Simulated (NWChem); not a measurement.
# C2H8BN (SMILES BN(C)C) at HF/3-21G

Wanted: a geometry optimisation of C2H8BN. 

The results are computed with NWChem 7.3.0.

7 further runs of the same task are left out: 7 set aside as unsound or not needed. Runs told in other sessions of the task aren't counted.

## (1) Starting point

The species is C2H8BN (12 atoms), meant as a singlet with charge 0. SMILES: `BN(C)C`. The coordinates come from a PBE0-D4/def2-TZVP relaxation. The run starts from this shape.

Bond lengths: B1–N2 1.385 Å, N2–C3 1.445 Å, N2–C4 1.445 Å, B1–H5 1.198 Å, B1–H6 1.198 Å, C3–H7 1.096 Å, C3–H8 1.088 Å, C3–H9 1.096 Å, C4–H10 1.096 Å, C4–H11 1.088 Å, C4–H12 1.096 Å. Some angles: B1–N2–C3 123.4°, B1–N2–C4 123.4°, C3–N2–C4 113.1°, N2–B1–H5 118.9°, N2–B1–H6 118.9°, N2–C3–H7 110.9°, N2–C3–H8 109.9°, N2–C3–H9 110.9°, N2–C4–H10 110.9°, N2–C4–H11 109.9°.

## (2) A structure relaxation at HF/3-21G

nw.nw reads:

```
start nw
memory 2200 mb
geometry units angstrom
 B    -0.114400    1.570600    0.019700
 N    -0.008500    0.190000    0.004900
 C    -0.578000   -0.663300    1.022900
 C     0.682700   -0.544600   -1.030100
 H     0.389000    2.200100   -0.866100
 H    -0.706400    2.097000    0.918000
 H    -1.301000   -1.362400    0.586800
 H    -1.083500   -0.057600    1.772800
 H     0.201000   -1.257500    1.514800
 H     0.002400   -1.239300   -1.536500
 H     1.089600    0.147000   -1.765500
 H     1.504000   -1.135200   -0.607700
end
basis spherical bse
 * library 3-21G
end
scf
 thresh 1e-07
 maxiter 80
 print low
end
driver
 maxiter 60
end
freq
 temp 2 298.15 500
end
task scf optimize
task scf frequencies
```

The run is started by

```bash
$ nwchem nw.nw > nw.out
```

The log of the run:

```text
Northwest Computational Chemistry Package (NWChem) 7.3.0
             --------------------------------------------------------

           Job information
           ---------------

    nwchem branch   = 7.3.0
    use scalapack   = T
    input           = nw.nw
    prefix          = nw.
    data base       = ./nw.db
    status          = startup
    nproc           =        1

           Memory information
           ------------------

    heap     =     72089596 doubles =      550.0 Mbytes
    stack    =     72089601 doubles =      550.0 Mbytes
    global   =    144179200 doubles =     1100.0 Mbytes (distinct from heap & stack)
    total    =    288358397 doubles =     2200.0 Mbytes
    verify   = yes
    hardfail = no

           Directory information
           ---------------------

  0 permanent = .
  0 scratch   = .

                                NWChem Input Module
                                -------------------

 Scaling coordinates for geometry "geometry" by  1.889725989
 (inverse scale =  0.529177249)

 CS  symmetry detected

          ------
          auto-z
          ------
  no constraints, skipping    0.0000000000000000
  no constraints, skipping    0.0000000000000000

                             Geometry "geometry" -> ""
                             -------------------------

 Output coordinates in angstroms (scale by  1.889725989 to convert to a.u.)

  No.       Tag          Charge          X              Y              Z
 ---- ---------------- ---------- -------------- -------------- --------------
    1 B                    5.0000     1.53368528    -0.00228761     0.00000000
    2 N                    7.0000     0.14895209    -0.00024120     0.00000000
    3 C                    6.0000    -0.64558290     1.20702402     0.00000000
[... 8 lines of this table left out ...]
   12 H                    1.0000    -1.29579010    -1.24509191     0.88435107

      Atomic Mass
      -----------

      B                 11.009310
      N                 14.003070
      C                 12.000000
      H                  1.007825

 Effective nuclear repulsion energy (a.u.)     121.9334728027

            Nuclear Dipole moment (a.u.)
            ----------------------------
        X                 Y               Z
 ---------------- ---------------- ----------------
     0.0000000000     0.0000000000     0.0000000000

      Symmetry information
      --------------------

 Group name             Cs
 Group number              2
 Group order               2
 No. of unique centers    10

      Symmetry unique atoms

     1    2    3    4    5    6    7    8   10   11

                                Z-matrix (autoz)
                                --------

 Units are Angstrom for bonds and degrees for angles

      Type          Name      I     J     K     L     M      Value
      ----------- --------  ----- ----- ----- ----- ----- ----------
    1 Stretch                  1     2                       1.38473
    2 Stretch                  1     5                       1.19763
    3 Stretch                  1     6                       1.19771
    4 Stretch                  2     3                       1.44526
    5 Stretch                  2     4                       1.44521
    6 Stretch                  3     7                       1.09625
    7 Stretch                  3     8                       1.08846
    8 Stretch                  3     9                       1.09625
    9 Stretch                  4    10                       1.09627
   10 Stretch                  4    11                       1.08844
   11 Stretch                  4    12                       1.09627
   12 Bend                     1     2     3               123.43471
   13 Bend                     1     2     4               123.43664
   14 Bend                     2     1     5               118.94700
   15 Bend                     2     1     6               118.94768
   16 Bend                     2     3     7               110.86279
   17 Bend                     2     3     8               109.86055
   18 Bend                     2     3     9               110.86279
   19 Bend                     2     4    10               110.86505
   20 Bend                     2     4    11               109.85808
   21 Bend                     2     4    12               110.86505
   22 Bend                     3     2     4               113.12865
   23 Bend                     5     1     6               122.10532
   24 Bend                     7     3     8               108.81881
   25 Bend                     7     3     9               107.54755
   26 Bend                     8     3     9               108.81881
   27 Bend                    10     4    11               108.81773
   28 Bend                    10     4    12               107.54762
[... 198 lines left out ...]
      One-electron energy =   -454.287681310230
[... 21 lines left out ...]
@    0    -158.66304669  0.0D+00  0.01654  0.00492  0.00000  0.00000      2.0
[... 46 lines left out ...]
      Two-electron energy =    172.702841386421
[... 43 lines left out ...]
            Nuclear Dipole moment (a.u.)
[... 94 lines left out ...]
       Final RHF  results
[... 5 lines left out ...]
 Nuclear repulsion energy =    120.936839058908
[... 79 lines left out ...]
       Final RHF  results
[... 5 lines left out ...]
 Nuclear repulsion energy =    120.944279337762
[... 61 lines left out ...]
      One-electron energy =   -452.329559377454
[... 7 lines left out ...]
 new step= 1.15                   predicted energy=   -158.664472
[... 73 lines left out ...]
      One-electron energy =   -452.322911928925
[... 59 lines left out ...]
       Final RHF  results
[... 5 lines left out ...]
 Nuclear repulsion energy =    120.918795480174
[... 74 lines left out ...]
       Final RHF  results
[... 5 lines left out ...]
 Nuclear repulsion energy =    120.918960361281
[... 79 lines left out ...]
            Nuclear Dipole moment (a.u.)
[... 109 lines left out ...]
      One-electron energy =   -452.324404250722
[... 36 lines left out ...]
       Convergence  1.0D-04
[... 16 lines left out ...]
 d_dipole_x/<atom=   1,x> =     1.2789     [    6.1430]
[... 3 lines left out ...]
 d_dipole_x/<atom=   2,y> =     0.0009     [    0.0042]
[... 3 lines left out ...]
 d_dipole_x/<atom=   3,z> =     0.0000     [    0.0000]
[... 3 lines left out ...]
 d_dipole_x/<atom=   5,x> =    -0.2158     [   -1.0366]
[... 3 lines left out ...]
 d_dipole_x/<atom=   6,y> =    -0.1329     [   -0.6384]
[... 3 lines left out ...]
 d_dipole_x/<atom=   7,z> =    -0.1250     [   -0.6006]
[... 3 lines left out ...]
 d_dipole_x/<atom=   9,x> =    -0.0643     [   -0.3090]
[... 3 lines left out ...]
 d_dipole_x/<atom=  10,y> =    -0.0429     [   -0.2060]
[... 3 lines left out ...]
 d_dipole_x/<atom=  11,z> =    -0.0000     [   -0.0000]
[... 4 lines left out ...]
 Y vector of derivative dipole (au) [debye/angstrom]
[... 3 lines left out ...]
 d_dipole_y/<atom=   2,x> =     0.0009     [    0.0042]
[... 3 lines left out ...]
 d_dipole_y/<atom=   3,y> =     0.3783     [    1.8173]
[... 3 lines left out ...]
 d_dipole_y/<atom=   4,z> =    -0.0000     [   -0.0000]
[... 3 lines left out ...]
 d_dipole_y/<atom=   6,x> =    -0.0487     [   -0.2337]
[... 3 lines left out ...]
 d_dipole_y/<atom=   7,y> =     0.0218     [    0.1047]
[... 3 lines left out ...]
 d_dipole_y/<atom=   8,z> =    -0.0000     [   -0.0000]
[... 3 lines left out ...]
 d_dipole_y/<atom=  10,x> =    -0.0653     [   -0.3135]
[... 3 lines left out ...]
 d_dipole_y/<atom=  11,y> =    -0.0690     [   -0.3314]
[... 3 lines left out ...]
 d_dipole_y/<atom=  12,z> =     0.0131     [    0.0629]
[... 4 lines left out ...]
 d_dipole_z/<atom=   1,z> =     0.4368     [    2.0979]
[... 3 lines left out ...]
 d_dipole_z/<atom=   3,x> =    -0.0000     [   -0.0000]
[... 3 lines left out ...]
 d_dipole_z/<atom=   4,y> =     0.0000     [    0.0000]
[... 3 lines left out ...]
 d_dipole_z/<atom=   5,z> =    -0.1612     [   -0.7744]
[... 3 lines left out ...]
 d_dipole_z/<atom=   7,x> =    -0.0989     [   -0.4752]
[... 3 lines left out ...]
 d_dipole_z/<atom=   8,y> =    -0.0000     [   -0.0000]
[... 3 lines left out ...]
 d_dipole_z/<atom=   9,z> =    -0.1018     [   -0.4889]
[... 3 lines left out ...]
 d_dipole_z/<atom=  11,x> =    -0.0000     [   -0.0000]
[... 3 lines left out ...]
 d_dipole_z/<atom=  12,y> =    -0.0334     [   -0.1605]
[... 144 lines left out ...]
          MASS-WEIGHTED PROJECTED HESSIAN (Hartree/Bohr/Bohr/Kamu)
[... 11 lines left out ...]
              11           12           13           14           15           16           17           18           19           20
   ----- ----- ----- ----- -----
   11    4.87327D+01
   12    1.04097D-07  5.23827D+01
   13    8.41787D-01 -1.67751D-07  9.71384D+01
   14   -5.13702D-01  2.27514D-07 -9.21595D+01  2.06985D+02
[... 21 lines of this table left out ...]
   36    4.14660D-01 -7.03801D+01  7.99272D-02  2.31470D-02  1.87022D-01  4.30590D-02  1.57400D-01 -2.40199D-01  7.05304D-02 -8.13334D-02

              21           22           23           24           25           26           27           28           29           30
   ----- ----- ----- ----- -----
   21    2.61384D+02
   22    1.26769D+00  1.84367D+02
   23   -5.11707D-01  1.49911D+02  2.64821D+02
   24    1.48433D+00  5.81152D-06  2.01200D-05  5.75805D+01
[... 11 lines of this table left out ...]
   36   -3.78147D-01 -2.92153D-01  1.87673D-01  3.01415D-01 -2.37673D-01  9.35954D-01  9.35251D-02  1.89534D+01 -1.06145D+00 -2.79365D+01

              31           32           33           34           35           36
   ----- ----- ----- ----- -----
   31    1.83479D+02
   32   -1.49670D+02  2.65709D+02
   33    5.75194D-06 -2.01375D-05  5.75805D+01
   34   -1.25896D+01 -2.89685D-01  2.00298D+01  1.62488D+02
   35    1.66353D+01  2.30489D+00 -2.67708D+01  7.88800D+00  6.66645D+01
   36   -1.26924D+00 -5.07852D-01  1.48431D+00 -1.41073D+02 -1.71616D+00  2.61384D+02

 center of mass
 --------------
 x =   0.07955436 y =  -0.00010849 z =   0.00000000

 moments of inertia (a.u.)
 ------------------
         201.813077056672          -0.001212192843           0.000000000000
          -0.001212192843         200.990840522075           0.000000000000
           0.000000000000           0.000000000000         380.526582990174

 Rotational Constants
 --------------------
 A=   0.299517 cm-1  (  0.430929 K)
 B=   0.298297 cm-1  (  0.429173 K)
 C=   0.158202 cm-1  (  0.227613 K)

 Temperature                      =   298.15K
 frequency scaling parameter      =   1.0000

 Zero-Point correction to Energy  =   70.241 kcal/mol  (  0.111936 au)
 Thermal correction to Energy     =   73.478 kcal/mol  (  0.117095 au)
 Thermal correction to Enthalpy   =   74.071 kcal/mol  (  0.118039 au)

 Total Entropy                    =   69.901 cal/mol-K
   - Translational                =   38.029 cal/mol-K (mol. weight =  57.0750)
   - Rotational                   =   24.238 cal/mol-K (symmetry #  =        1)
   - Vibrational                  =    7.633 cal/mol-K

 Cv (constant volume heat capacity) =   17.523 cal/mol-K
   - Translational                  =    2.979 cal/mol-K
   - Rotational                     =    2.979 cal/mol-K
   - Vibrational                    =   11.564 cal/mol-K

 Temperature                      =   500.00K
 frequency scaling parameter      =   1.0000

 Zero-Point correction to Energy  =   70.241 kcal/mol  (  0.111936 au)
 Thermal correction to Energy     =   78.003 kcal/mol  (  0.124306 au)
 Thermal correction to Enthalpy   =   78.996 kcal/mol  (  0.125888 au)

 Total Entropy                    =   82.300 cal/mol-K
   - Translational                =   40.597 cal/mol-K (mol. weight =  57.0750)
   - Rotational                   =   25.779 cal/mol-K (symmetry #  =        1)
   - Vibrational                  =   15.924 cal/mol-K

 Cv (constant volume heat capacity) =   27.260 cal/mol-K
   - Translational                  =    2.979 cal/mol-K
   - Rotational                     =    2.979 cal/mol-K
   - Vibrational                    =   21.301 cal/mol-K

          -------------------------------------------------
          NORMAL MODE EIGENVECTORS IN CARTESIAN COORDINATES
          -------------------------------------------------
             (Projected Frequencies expressed in cm-1)

                    1           2           3           4           5           6

 P.Frequency       -0.00       -0.00       -0.00       -0.00       -0.00        0.00

           1     0.11168     0.00467     0.00067     0.00123     0.02605     0.06593
[... 34 lines of this table left out ...]
          36     0.01287    -0.26363     0.04324     0.07483     0.01261    -0.00992

                    7           8           9          10          11          12

 P.Frequency      219.53      224.32      383.08      439.96      451.28      554.83

           1    -0.00000     0.00000    -0.00000    -0.09339    -0.00020     0.00000
[... 34 lines of this table left out ...]
          36    -0.18286    -0.24043    -0.07635     0.00416     0.00123    -0.03462

                   13          14          15          16          17          18

 P.Frequency      858.37      992.06     1098.41     1156.42     1204.06     1237.70

           1     0.14040    -0.00021     0.00000     0.00004     0.08876     0.00000
[... 34 lines of this table left out ...]
          36     0.00349    -0.00124    -0.00699    -0.03441     0.02113     0.11760

                   19          20          21          22          23          24

 P.Frequency     1297.63     1319.95     1344.78     1560.12     1603.36     1639.85

           1     0.00000     0.00008    -0.10154     0.12663    -0.00000    -0.05960
[... 34 lines of this table left out ...]
          36    -0.11512     0.02013    -0.02155    -0.12575     0.09519     0.00804

                   25          26          27          28          29          30

 P.Frequency     1663.88     1674.94     1682.65     1708.69     2694.67     2761.82

           1     0.00000    -0.00000     0.00000    -0.04904    -0.06846    -0.00015
[... 34 lines of this table left out ...]
          36    -0.04563    -0.03940    -0.27178    -0.26119    -0.00896    -0.00210

                   31          32          33          34          35          36

 P.Frequency     3175.03     3182.05     3217.43     3219.84     3294.44     3296.37

           1     0.00000    -0.00325     0.00000    -0.00000     0.00000    -0.00062
[... 34 lines of this table left out ...]
          36    -0.38802     0.38696     0.38086    -0.38030    -0.11392    -0.11490

 ----------------------------------------------------------------------------
 Normal Eigenvalue ||    Projected Derivative Dipole Moments (debye/angs)
  Mode   [cm**-1]  ||      [d/dqX]             [d/dqY]           [d/dqZ]
 ------ ---------- || ------------------ ------------------ -----------------
    1       -0.000 ||       0.000               0.104             0.005
    2       -0.000 ||      -0.000              -0.005             0.102
    3       -0.000 ||      -0.000              -0.003             0.090
[... 32 lines of this table left out ...]
   36     3296.367 ||       0.615              -0.001            -0.000
 ----------------------------------------------------------------------------

 ----------------------------------------------------------------------------
 Normal Eigenvalue ||           Projected Infra Red Intensities
  Mode   [cm**-1]  || [atomic units] [(debye/angs)**2] [(KM/mol)] [arbitrary]
 ------ ---------- || -------------- ----------------- ---------- -----------
    1       -0.000 ||    0.000473           0.011         0.461       0.158
    2       -0.000 ||    0.000455           0.011         0.444       0.152
    3       -0.000 ||    0.000349           0.008         0.341       0.117
[... 32 lines of this table left out ...]
   36     3296.367 ||    0.016369           0.378        15.957       5.465
 ----------------------------------------------------------------------------

 vib:animation  F

 Task  times  cpu:        5.3s     wall:        5.3s
 Total times  cpu:       16.0s     wall:       16.0s
```

Wall time 17 s (1 thread of Intel Xeon at 2.60GHz (Ice Lake), shared host); peak memory 0.11 GiB.

Steps, from the record of the run:

```
step  energy from the first frame kept (eV)
   0                                 0.0000
   1                                -0.0368
   2                                -0.0387
   3                                -0.0388
   4                                -0.0388
```

After the run. Bond lengths: B1–N2 1.400 Å, N2–C3 1.470 Å, N2–C4 1.470 Å, B1–H5 1.191 Å, B1–H6 1.191 Å, C3–H7 1.086 Å, C3–H8 1.080 Å, C3–H9 1.086 Å, C4–H10 1.086 Å, C4–H11 1.080 Å, C4–H12 1.086 Å. Some angles: B1–N2–C3 123.5°, B1–N2–C4 123.5°, C3–N2–C4 113.0°, N2–B1–H5 119.6°, N2–B1–H6 119.6°, N2–C3–H7 110.5°, N2–C3–H8 109.8°, N2–C3–H9 110.5°, N2–C4–H10 110.5°, N2–C4–H11 109.8°.

## (3) Summary of results

At HF/3-21G:

| quantity | value |
| --- | --- |
| total energy at the end | -158.66447 Eh |
| lowest harmonic wavenumber | 220 cm⁻¹ |
| highest harmonic wavenumber | 3296 cm⁻¹ |
| zero-point energy | 293.9 kJ/mol |

In words: At the final geometry: Bond lengths: B1–N2 1.400 Å, N2–C3 1.470 Å, N2–C4 1.470 Å, B1–H5 1.191 Å, B1–H6 1.191 Å, C3–H7 1.086 Å, C3–H8 1.080 Å, C3–H9 1.086 Å, C4–H10 1.086 Å, C4–H11 1.080 Å, C4–H12 1.086 Å. Some angles: B1–N2–C3 123.5°, B1–N2–C4 123.5°, C3–N2–C4 113.0°, N2–B1–H5 119.6°, N2–B1–H6 119.6°, N2–C3–H7 110.5°, N2–C3–H8 109.8°, N2–C3–H9 110.5°, N2–C4–H10 110.5°, N2–C4–H11 109.8°. All 30 modes are real, so the shape is a minimum at this level. The optimisation took 5 steps and changed the energy by -0.039 eV.
